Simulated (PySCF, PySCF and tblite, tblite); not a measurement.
# C₈H₁₀: telling isomers apart by computed NMR, part 3 of 3

PySCF and tblite. Atoms count from 0. Earlier steps stand in the parts before.

### 11 Boltzmann average, isomer B: properties at PBE0/pcSseg-1

What the job is given:

```
{"job": {"study": "conf", "smiles": "C#C[C@@H](C)[C@@H](C)C#C", "search": {"seed": 4079, "n_embed": 200, "ff_keep": 30, "window": 2.5, "nmax": 7, "temps": [250, 298.15, 350], "t_ref": 298.15, "order": 0.0005}, "level": {"nmr": {"xc": "PBE0", "basis": "pcSseg-1"}}, "kind": "conf"}, "charge": 0, "multiplicity": 1}
C     -2.683737     1.018167     1.116740
C     -1.753998     0.572869     0.508916
C     -0.630581    -0.003336    -0.207857
C     -0.986420    -1.423511    -0.656525
C      0.630044     0.004165     0.689791
C      0.985466     1.424451     1.138468
C      1.753401    -0.572399    -0.026858
C      2.682992    -1.018194    -0.634554
H     -3.501207     1.419298     1.637585
H     -0.428728     0.613283    -1.092944
H     -0.155226    -1.861627    -1.204537
H     -1.203787    -2.049232     0.207175
H     -1.864287    -1.407542    -1.298882
H      0.427467    -0.612025     1.575075
H      0.153733     1.861845     1.686217
H      1.863038     1.408634     1.781196
H      1.202779     2.050752     0.275151
H      3.500292    -1.419281    -1.155762
```

What it wrote:

```text
conformer  sym    E(xTB)   E(DFT)   G(298.15 K)  weight  dipole/D
    1     Ci      0.000    0.000    0.000   0.7782    0.001
    2     C1      1.100    1.193    0.744   0.2218    0.916

mean shielding (ppm) by class
class atoms           250 K   298.15 K      350 K
  0 C  0,7          109.097    109.149    109.197
  1 C  1,6           94.898     94.925      94.95
  2 C  2,4          152.232    152.317    152.396
  3 C  3,5          164.348    164.602    164.836
  4 H  8,17          30.128     30.131     30.134
  5 H  9,13          29.434     29.407     29.383
  6 H  10,11,12      30.238     30.251     30.263
```

Wall time 38 s (1 thread of Arm Neoverse V2, shared host). This counts the runs that the step sums up.

The search (ETKDG and KDG, MMFF94s, GFN2-xTB) embedded 200 structures, kept 2 distinct ones after the force field and 2 after xTB; 2 were carried on (window 2.5 kcal/mol at the search's own energies). Energies: PBE0/pcSseg-1 with D3(BJ).

Conformer by conformer (298 K):

| no. | group | mirror pair | ΔE xTB | ΔE DFT | ΔG | weight (%) | μ (D) | C3–C2–C4–C5 (°) | A, B, C (GHz) |
| --- | --- | --- | --- | --- | --- | --- | --- | --- | --- |
| 1 | Ci | no | 0.00 | 0.00 | 0.00 | 77.8 | 0.00 | -180 | 3.60, 1.43, 1.08 |
| 2 | C1 | yes | 1.10 | 1.19 | 0.74 | 22.2 | 0.92 | -67 | 2.56, 1.67, 1.35 |

Energies in kcal/mol. ΔG holds xTB vibrations and rotation, symmetry numbers and mirror pairs.

Weights (%) by temperature:

| no. | 250 K | 298 K | 350 K |
| --- | --- | --- | --- |
| 1 | 83.8 | 77.8 | 72.3 |
| 2 | 16.2 | 22.2 | 27.7 |

Other ways of weighting, at the same temperature:

| scheme | 1 | 2 | mean μ (D) |
| --- | --- | --- | --- |
| DFT free energy | 78 | 22 | 0.20 |
| DFT energy, symmetry counted | 79 | 21 | 0.19 |
| DFT energy alone | 88 | 12 | 0.11 |
| xTB energy, symmetry counted | 76 | 24 | 0.22 |
| xTB free energy | 75 | 25 | 0.23 |
| lowest conformer only | 100 | 0 | 0.00 |
| equal weights | 50 | 50 | 0.46 |

Shifts against references run at the same level (¹H TMS 31.72, ¹³C TMS 186.9 ppm of shielding), by class of atoms, at 298 K:

| atoms | environment | no. 1 | no. 2 | average |
| --- | --- | --- | --- | --- |
| C1, C6 | alkyne carbon | 92.1 | 91.6 | 92.0 |
| C0, C7 | terminal alkyne carbon | 78.0 | 77.1 | 77.8 |
| C2, C4 | propargylic sp3 CH | 34.9 | 33.5 | 34.6 |
| C3, C5 | methyl carbon | 23.3 | 19.0 | 22.3 |
| H9, H13 | hydrogen on a propargylic sp3 CH | 2.21 | 2.66 | 2.31 |
| H8, H17 | hydrogen on a terminal alkyne carbon | 1.60 | 1.55 | 1.59 |
| H10, H11, H12 and 3 more | hydrogen on a methyl carbon | 1.52 | 1.29 | 1.47 |

Effective distances for nuclear Overhauser effects, ⟨r⁻⁶⟩^(−1/6) over all pairs of two classes (Å): H9···H10 2.74.

### 12 Shieldings, isomer B, conformer 1: LC-wPBE/pcSseg-1 in water

What the job is given:

```
{"job": {"xc": "LC-wPBE", "basis": "pcSseg-1", "solvent": "water", "grid": 3, "kind": "nmr", "pop": false}, "charge": 0, "multiplicity": 1}
C     -2.683737     1.018167     1.116740
C     -1.753998     0.572869     0.508916
C     -0.630581    -0.003336    -0.207857
C     -0.986420    -1.423511    -0.656525
C      0.630044     0.004165     0.689791
C      0.985466     1.424451     1.138468
C      1.753401    -0.572399    -0.026858
C      2.682992    -1.018194    -0.634554
H     -3.501207     1.419298     1.637585
H     -0.428728     0.613283    -1.092944
H     -0.155226    -1.861627    -1.204537
H     -1.203787    -2.049232     0.207175
H     -1.864287    -1.407542    -1.298882
H      0.427467    -0.612025     1.575075
H      0.153733     1.861845     1.686217
H      1.863038     1.408634     1.781196
H      1.202779     2.050752     0.275151
H      3.500292    -1.419281    -1.155762
```

What it wrote:

```text
coarse grid: 14888 points
cycle   1  E = -310.3759137432  dE =  1.423e+00  |g| = 3.919e-01  |ddm| = 3.998e+00
cycle   2  E = -310.4089542044  dE = -3.304e-02  |g| = 2.388e-01  |ddm| = 7.671e-01
cycle   3  E = -310.4207967813  dE = -1.184e-02  |g| = 7.555e-02  |ddm| = 2.538e-01
cycle   4  E = -310.4220816540  dE = -1.285e-03  |g| = 3.130e-02  |ddm| = 1.084e-01
cycle   5  E = -310.4223143329  dE = -2.327e-04  |g| = 4.926e-03  |ddm| = 3.270e-02
cycle   6  E = -310.4223204649  dE = -6.132e-06  |g| = 9.758e-04  |ddm| = 8.854e-03
final grid: 211024 points
cycle   7  E = -310.4853867605  dE = -6.188e-05  |g| = 3.989e-03  |ddm| = 9.262e-02
cycle   8  E = -310.4853892518  dE = -2.491e-06  |g| = 2.539e-03  |ddm| = 8.441e-03
cycle   9  E = -310.4853907479  dE = -1.496e-06  |g| = 5.280e-04  |ddm| = 2.117e-03
cycle  10  E = -310.4853908111  dE = -6.320e-08  |g| = 2.896e-04  |ddm| = 6.829e-04
cycle  11  E = -310.4853908367  dE = -2.557e-08  |g| = 3.567e-05  |ddm| = 2.376e-04
cycle  12  E = -310.4853908371  dE = -4.153e-10  |g| = 8.792e-06  |ddm| = 5.470e-05
converged SCF energy = -310.4853908371

GIAO shielding tensors (ppm)
atom      isotropic    diamagn.    paramagn.     s11        s22        s33       span
  0 C      107.159     255.906    -148.747     33.701     38.644    249.131    215.429
  1 C       94.183     264.740    -170.558    -12.487     -5.329    300.365    312.853
  2 C      159.770     241.602     -81.832    149.050    156.535    173.724     24.674
  3 C      169.355     245.184     -75.828    156.138    162.167    189.761     33.624
  4 C      159.764     242.621     -82.857    149.061    156.529    173.702     24.641
  5 C      169.362     244.800     -75.438    156.160    162.163    189.765     33.605
  6 C       94.199     264.739    -170.540    -12.457     -5.305    300.359    312.816
  7 C      107.155     256.165    -149.010     33.695     38.622    249.146    215.451
  8 H       29.700      33.675      -3.975     24.182     24.415     40.503     16.321
  9 H       29.549      28.579       0.970     26.934     27.767     33.945      7.011
 10 H       29.950      29.460       0.491     24.109     29.962     35.780     11.671
 11 H       30.609      28.811       1.797     27.249     28.275     36.301      9.052
 12 H       30.264      28.187       2.077     25.604     27.768     37.420     11.816
 13 H       29.548      28.384       1.164     26.934     27.767     33.943      7.008
 14 H       29.950      29.033       0.917     24.107     29.966     35.777     11.670
 15 H       30.265      27.694       2.571     25.605     27.768     37.422     11.817
 16 H       30.608      28.548       2.060     27.248     28.272     36.303      9.055
 17 H       29.699      33.793      -4.094     24.181     24.414     40.502     16.321
```

Run time: 27 s. Hardware: 1 thread of Arm Neoverse V2, shared host; peak memory 1.3 GiB.

Key values: HOMO -10.46 eV, LUMO 3.19 eV; dipole 0.00 D.

### 13 Single-point energy, isomer B, conformer 1: HF/pcseg-1 in water

Changed since step 12:

```diff
@@ -1,2 +1,2 @@
-{"job": {"xc": "LC-wPBE", "basis": "pcSseg-1", "solvent": "water", "grid": 3, "kind": "nmr", "pop": false}, "charge": 0, "multiplicity": 1}
+{"job": {"xc": "HF", "basis": "pcseg-1", "solvent": "water", "kind": "sp"}, "charge": 0, "multiplicity": 1}
 C     -2.683737     1.018167     1.116740
```

What it wrote:

```text
final grid: 143384 points
cycle   1  E = -308.4599995964  dE =  1.872e+00  |g| = 5.191e-01  |ddm| = 4.533e+00
cycle   2  E = -308.5485661401  dE = -8.857e-02  |g| = 2.127e-01  |ddm| = 9.326e-01
cycle   3  E = -308.5594788941  dE = -1.091e-02  |g| = 9.276e-02  |ddm| = 3.323e-01
cycle   4  E = -308.5619975192  dE = -2.519e-03  |g| = 1.943e-02  |ddm| = 1.604e-01
cycle   5  E = -308.5620934285  dE = -9.591e-05  |g| = 3.318e-03  |ddm| = 2.207e-02
cycle   6  E = -308.5620979891  dE = -4.561e-06  |g| = 7.500e-04  |ddm| = 8.284e-03
cycle   7  E = -308.5620983496  dE = -3.605e-07  |g| = 2.479e-04  |ddm| = 2.342e-03
cycle   8  E = -308.5620983945  dE = -4.494e-08  |g| = 8.713e-05  |ddm| = 8.501e-04
cycle   9  E = -308.5620984044  dE = -9.914e-09  |g| = 4.289e-05  |ddm| = 3.294e-04
cycle  10  E = -308.5620984078  dE = -3.338e-09  |g| = 1.731e-05  |ddm| = 1.642e-04
cycle  11  E = -308.5620984083  dE = -5.585e-10  |g| = 4.588e-06  |ddm| = 8.303e-05
converged SCF energy = -308.5620984083
```

Wall time 3.2 s (1 thread of Arm Neoverse V2, shared host).

This run: HOMO -10.40 eV, LUMO 4.29 eV; dipole 0.00 D.

### 14 Shieldings, isomer B, conformer 2: LC-wPBE/pcSseg-1 in water

What the job is given:

```
{"job": {"xc": "LC-wPBE", "basis": "pcSseg-1", "solvent": "water", "grid": 3, "kind": "nmr", "pop": false}, "charge": 0, "multiplicity": 1}
C     -1.635597     1.878417     0.820328
C     -1.107774     1.094648     0.086422
C     -0.483055     0.117828    -0.787506
C     -1.466432    -1.014558    -1.096428
C      0.835172    -0.406767    -0.165113
C      0.639094    -1.003637     1.230476
C      1.797640     0.680130    -0.105082
C      2.578573     1.585487    -0.063619
H     -2.093018     2.577906     1.454062
H     -0.225187     0.624238    -1.727463
H     -2.336804    -0.618315    -1.615162
H     -0.995277    -1.762860    -1.731105
H     -1.807947    -1.492171    -0.181473
H      1.237756    -1.180478    -0.832499
H      0.012231    -1.890954     1.186121
H      1.602035    -1.283832     1.652662
H      0.170971    -0.272843     1.886440
H      3.268858     2.374080    -0.022716
```

What it wrote:

```text
coarse grid: 14888 points
cycle   1  E = -310.3752655551  dE =  1.420e+00  |g| = 3.957e-01  |ddm| = 3.956e+00
cycle   2  E = -310.4088923735  dE = -3.363e-02  |g| = 2.422e-01  |ddm| = 7.799e-01
cycle   3  E = -310.4210523037  dE = -1.216e-02  |g| = 7.648e-02  |ddm| = 2.508e-01
cycle   4  E = -310.4223308810  dE = -1.279e-03  |g| = 3.376e-02  |ddm| = 1.136e-01
cycle   5  E = -310.4225991519  dE = -2.683e-04  |g| = 5.118e-03  |ddm| = 3.302e-02
cycle   6  E = -310.4226058099  dE = -6.658e-06  |g| = 1.045e-03  |ddm| = 8.981e-03
final grid: 211024 points
cycle   7  E = -310.4852895044  dE = -6.428e-05  |g| = 4.028e-03  |ddm| = 8.589e-02
cycle   8  E = -310.4852921241  dE = -2.620e-06  |g| = 2.620e-03  |ddm| = 9.599e-03
cycle   9  E = -310.4852936317  dE = -1.508e-06  |g| = 5.576e-04  |ddm| = 2.209e-03
cycle  10  E = -310.4852936901  dE = -5.839e-08  |g| = 3.157e-04  |ddm| = 8.453e-04
cycle  11  E = -310.4852937132  dE = -2.306e-08  |g| = 4.366e-05  |ddm| = 2.832e-04
cycle  12  E = -310.4852937139  dE = -6.643e-10  |g| = 1.172e-05  |ddm| = 6.572e-05
converged SCF energy = -310.4852937139

GIAO shielding tensors (ppm)
atom      isotropic    diamagn.    paramagn.     s11        s22        s33       span
  0 C      107.222     255.944    -148.722     30.142     38.379    253.146    223.004
  1 C       94.855     269.301    -174.446    -10.747     -1.655    296.968    307.715
  2 C      159.844     239.384     -79.541    149.215    158.707    171.608     22.393
  3 C      170.893     244.460     -73.567    152.469    167.672    192.537     40.068
  4 C      162.495     241.737     -79.242    150.495    161.071    175.919     25.424
  5 C      175.257     245.842     -70.585    165.497    169.198    191.076     25.578
  6 C       92.423     265.379    -172.956    -17.785     -5.396    300.450    318.235
  7 C      109.468     256.215    -146.747     35.397     42.079    250.929    215.532
  8 H       29.734      34.052      -4.318     24.080     24.419     40.703     16.623
  9 H       28.958      28.517       0.441     25.530     26.936     34.407      8.877
 10 H       30.272      27.487       2.785     25.519     27.812     37.485     11.966
 11 H       30.706      28.477       2.229     25.678     28.145     38.296     12.618
 12 H       30.417      28.919       1.498     26.075     29.889     35.287      9.212
 13 H       29.318      28.841       0.477     25.022     27.745     35.186     10.164
 14 H       30.497      29.478       1.019     24.964     29.160     37.366     12.402
 15 H       30.494      28.271       2.223     25.674     28.173     37.634     11.960
 16 H       30.263      29.564       0.698     25.711     30.431     34.646      8.936
 17 H       29.752      34.076      -4.324     24.184     24.437     40.634     16.450
```

Run time: 27 s. Hardware: 1 thread of Arm Neoverse V2, shared host; peak memory 1.2 GiB.

In short: HOMO -10.58 eV, LUMO 3.30 eV; dipole 1.42 D.

### 15 Single-point energy, isomer B, conformer 2: HF/pcseg-1 in water

Changed since step 14:

```diff
@@ -1,2 +1,2 @@
-{"job": {"xc": "LC-wPBE", "basis": "pcSseg-1", "solvent": "water", "grid": 3, "kind": "nmr", "pop": false}, "charge": 0, "multiplicity": 1}
+{"job": {"xc": "HF", "basis": "pcseg-1", "solvent": "water", "kind": "sp"}, "charge": 0, "multiplicity": 1}
 C     -1.635597     1.878417     0.820328
```

What it wrote:

```text
final grid: 143384 points
cycle   1  E = -308.4595733751  dE =  1.868e+00  |g| = 5.206e-01  |ddm| = 4.493e+00
cycle   2  E = -308.5482151388  dE = -8.864e-02  |g| = 2.157e-01  |ddm| = 9.944e-01
cycle   3  E = -308.5593007446  dE = -1.109e-02  |g| = 9.490e-02  |ddm| = 3.328e-01
cycle   4  E = -308.5619005951  dE = -2.600e-03  |g| = 2.134e-02  |ddm| = 1.759e-01
cycle   5  E = -308.5620141546  dE = -1.136e-04  |g| = 3.573e-03  |ddm| = 2.275e-02
cycle   6  E = -308.5620193450  dE = -5.190e-06  |g| = 8.164e-04  |ddm| = 8.463e-03
cycle   7  E = -308.5620197674  dE = -4.224e-07  |g| = 2.524e-04  |ddm| = 2.591e-03
cycle   8  E = -308.5620198131  dE = -4.571e-08  |g| = 8.340e-05  |ddm| = 9.098e-04
cycle   9  E = -308.5620198213  dE = -8.202e-09  |g| = 4.130e-05  |ddm| = 2.854e-04
cycle  10  E = -308.5620198243  dE = -2.953e-09  |g| = 1.841e-05  |ddm| = 1.445e-04
cycle  11  E = -308.5620198249  dE = -6.373e-10  |g| = 5.756e-06  |ddm| = 8.905e-05
converged SCF energy = -308.5620198249
```

It took 3.2 s on 1 thread of Arm Neoverse V2, shared host.

Key values: HOMO -10.54 eV, LUMO 4.24 eV; dipole 1.40 D.

### 16 The ensemble, isomer B: properties at LC-wPBE/pcSseg-1 in water

What the job is given:

```
{"job": {"study": "conf", "smiles": "C#C[C@@H](C)[C@@H](C)C#C", "search": {"seed": 4079, "n_embed": 200, "ff_keep": 30, "window": 2.5, "nmax": 7, "temps": [250, 298.15, 350], "t_ref": 298.15, "order": 0.0005}, "level": {"nmr": {"xc": "LC-wPBE", "basis": "pcSseg-1", "solvent": "water", "grid": 3}, "sp": {"xc": "HF", "basis": "pcseg-1", "solvent": "water"}, "change": "LC-wPBE/pcSseg-1; solvent water; energies HF/pcseg-1; grid level 3"}, "kind": "conf"}, "charge": 0, "multiplicity": 1}
C     -1.635597     1.878417     0.820328
C     -1.107774     1.094648     0.086422
C     -0.483055     0.117828    -0.787506
C     -1.466432    -1.014558    -1.096428
C      0.835172    -0.406767    -0.165113
C      0.639094    -1.003637     1.230476
C      1.797640     0.680130    -0.105082
C      2.578573     1.585487    -0.063619
H     -2.093018     2.577906     1.454062
H     -0.225187     0.624238    -1.727463
H     -2.336804    -0.618315    -1.615162
H     -0.995277    -1.762860    -1.731105
H     -1.807947    -1.492171    -0.181473
H      1.237756    -1.180478    -0.832499
H      0.012231    -1.890954     1.186121
H      1.602035    -1.283832     1.652662
H      0.170971    -0.272843     1.886440
H      3.268858     2.374080    -0.022716
```

What it wrote:

```text
conformer  sym    E(xTB)   E(DFT)   G(298.15 K)  weight  dipole/D
    1     Ci      0.000    0.057    0.506   0.2985    0.001
    2     C1      1.100    0.000    0.000   0.7015    1.399

mean shielding (ppm) by class
class atoms           250 K   298.15 K      350 K
  0 C  0,7          107.995     107.99    107.986
  1 C  1,6           93.802     93.804     93.806
  2 C  2,4          160.756    160.751    160.746
  3 C  3,5           171.98    171.966    171.953
  4 H  8,17           29.73      29.73      29.73
  5 H  9,13          29.259      29.26     29.262
  6 H  10,11,12      30.392     30.392     30.391
```

Wall time 60 s (1 thread of Arm Neoverse V2, shared host). This counts the runs that the step sums up.

Against the first level, at 298 K (shifts, ppm; largest changes first):

| atoms | PBE0/pcSseg-1 | LC-wPBE/pcSseg-1 in water | change |
| --- | --- | --- | --- |
| C0, C7 | 77.8 | 83.9 | +6.2 |
| C1, C6 | 92.0 | 98.1 | +6.1 |
| C2, C4 | 34.6 | 31.2 | -3.4 |
| C3, C5 | 22.3 | 20.0 | -2.4 |
| H8, H17 | 1.59 | 2.02 | +0.44 |
| H9, H13 | 2.31 | 2.49 | +0.18 |
| H10, H11, H12 and 3 more | 1.47 | 1.36 | -0.11 |

Weights: from PBE0/pcSseg-1 energies 1: 78 %, 2: 22 %; from HF/pcseg-1 in water energies 1: 30 %, 2: 70 % (with a dispersion term where the level has one and the same thermal terms, so they don't follow from the SCF energies alone). Times: 38 s and 60 s.

### 17 Which isomer fits the signals?

What the job is given:

```
{"job": {"study": "set", "relation": "diastereomers", "members": [{"smiles": "[CH:1]#[C:2][C@@H:3]([CH3:4])[C@H:5]([CH3:6])[C:7]#[CH:8]"}, {"smiles": "[CH:1]#[C:2][C@H:3]([CH3:4])[C@H:5]([CH3:6])[C:7]#[CH:8]"}], "charge": 0, "search": {"seed": 4079, "n_embed": 200, "ff_keep": 30, "window": 2.5, "nmax": 7, "temps": [250, 298.15, 350], "t_ref": 298.15, "order": 0.0005}, "level": {"nmr": {"xc": "PBE0", "basis": "pcSseg-1"}}, "dp4": {"C": [1.5, 10], "H": [0.15, 10]}, "second_levels": [{"nmr": {"xc": "LC-wPBE", "basis": "pcSseg-1", "solvent": "water", "grid": 3}, "wide": true, "sp": {"xc": "HF", "basis": "pcseg-1", "solvent": "water"}, "change": "LC-wPBE/pcSseg-1; solvent water; energies HF/pcseg-1; grid level 3"}], "kind": "set"}, "charge": 0, "multiplicity": 1}
C     -1.241482    -1.844163     1.389794
C     -1.022202    -1.085176     0.491389
C     -0.748645    -0.156264    -0.590587
C     -1.690407     1.046955    -0.496745
C      0.732585     0.289195    -0.555960
C      1.673774    -0.899912    -0.764572
C      1.034340     0.945102     0.703863
C      1.279990     1.480329     1.745235
H     -1.438098    -2.509823     2.176115
H     -0.922894    -0.676314    -1.541882
H     -1.523248     1.724901    -1.331781
H     -2.727412     0.718735    -0.515971
H     -1.512999     1.586375     0.431269
H      0.885604     1.015359    -1.365302
H      1.519092    -1.639072     0.018616
H      1.484419    -1.368256    -1.728743
H      2.710424    -0.571538    -0.733686
H      1.498400     1.949884     2.657292
```

What it wrote:

```text
isomer  G rel   conformers  SMILES
A     0.498      3   C#C[C@@H](C)[C@H](C)C#C
B     0.000      2   C#C[C@@H](C)[C@@H](C)C#C

signals of isomer B at the second level: probabilities [0.21645, 0.78355]
```

The 2 candidates (diastereomers), with energies and dipoles from their ensembles above, at 298 K; shieldings at PBE0/pcSseg-1:

| isomer | SMILES | conformers | ΔE | ΔG | μ rms (D) |
| --- | --- | --- | --- | --- | --- |
| A | C#C[C@@H](C)[C@H](C)C#C | 3 | 0.19 | 0.50 | 0.57 |
| B | C#C[C@@H](C)[C@@H](C)C#C | 2 | 0.00 | 0.00 | 0.43 |

Energies in kcal/mol.

The signals of isomer B, computed at a second level (LC-wPBE/pcSseg-1 in water), stand in for a spectrum. The test takes 8 C values, 6 H values (hydrogens on carbon alone). Each candidate's shieldings are matched to them by assigned atoms (like hydrogens of one group may swap) by a straight-line fit, or by a shift alone where signals are few or close (slope 1; a small slope inflates the errors), and the errors are weighed by Student-t tails (C: width 1.5 ppm, H: width 0.15 ppm).

| candidate | C slope | C mean error | C largest | H slope | H mean error | H largest | P(C) | P(H) | P(all) |
| --- | --- | --- | --- | --- | --- | --- | --- | --- | --- |
| A | 0.89 | 1.3 | 2.3 | 1.01 | 0.24 | 0.36 | 30.4 | 38.8 | 21.6 |
| B | 0.87 | 1.3 | 1.7 | 0.71 | 0.23 | 0.35 | 69.6 | 61.2 | 78.4 |

Errors in ppm, probabilities in per cent.

### 18 Results

The summary covers parts 1 to 3.

| quantity | value |
| --- | --- |
| conformers, isomer A | 3; the first in weight is no. 2 (C2), 51 % at 298 K |
| root-mean-square dipole, isomer A | 0.57 D |
| averaged ¹³C shifts, isomer A (PBE0/pcSseg-1) | 91.4, 77.5, 33.4, 19.8 ppm |
| averaged ¹H shifts, isomer A (PBE0/pcSseg-1) | 2.60, 1.55, 1.39 ppm |
| conformers, isomer B | 2; the first in weight is no. 1 (Ci), 78 % at 298 K |
| root-mean-square dipole, isomer B | 0.43 D |
| averaged ¹³C shifts, isomer B (PBE0/pcSseg-1) | 92.0, 77.8, 34.6, 22.3 ppm |
| averaged ¹H shifts, isomer B (PBE0/pcSseg-1) | 2.31, 1.59, 1.47 ppm |
| lowest in free energy | A, B, within 0.5 kcal/mol of one another |
| signals of B (LC-wPBE/pcSseg-1 in water) | best fit B, 78 % |

**Reading.** At 298 K conformer 2 holds 51 % of the ensemble for isomer A (53 % at 250 K, 50 % at 350 K). xTB puts no. 1 lowest, DFT no. 2. Among conformers of isomer A over 5 %, C3, C5 differ by 6.3 ppm, while the average moves by 0.2 ppm from 250 to 350 K. Conformer 1 leads for isomer B with 78 % at 298 K, and its share goes from 84 % at 250 K to 72 % at 350 K. Among conformers of isomer B over 5 %, H9, H13 differ by 0.45 ppm, while the average moves by 0.05 ppm from 250 to 350 K. Going from PBE0/pcSseg-1 to LC-wPBE/pcSseg-1 in water moves C0 of isomer B most, by 6.2 ppm; the energies behind the two averages rank different conformers first. The test names the right isomer, B, with 78 %, which is no clear verdict. The stand-in spectrum is computed, so it shares geometries and errors with the candidates; a measured one would test harder.
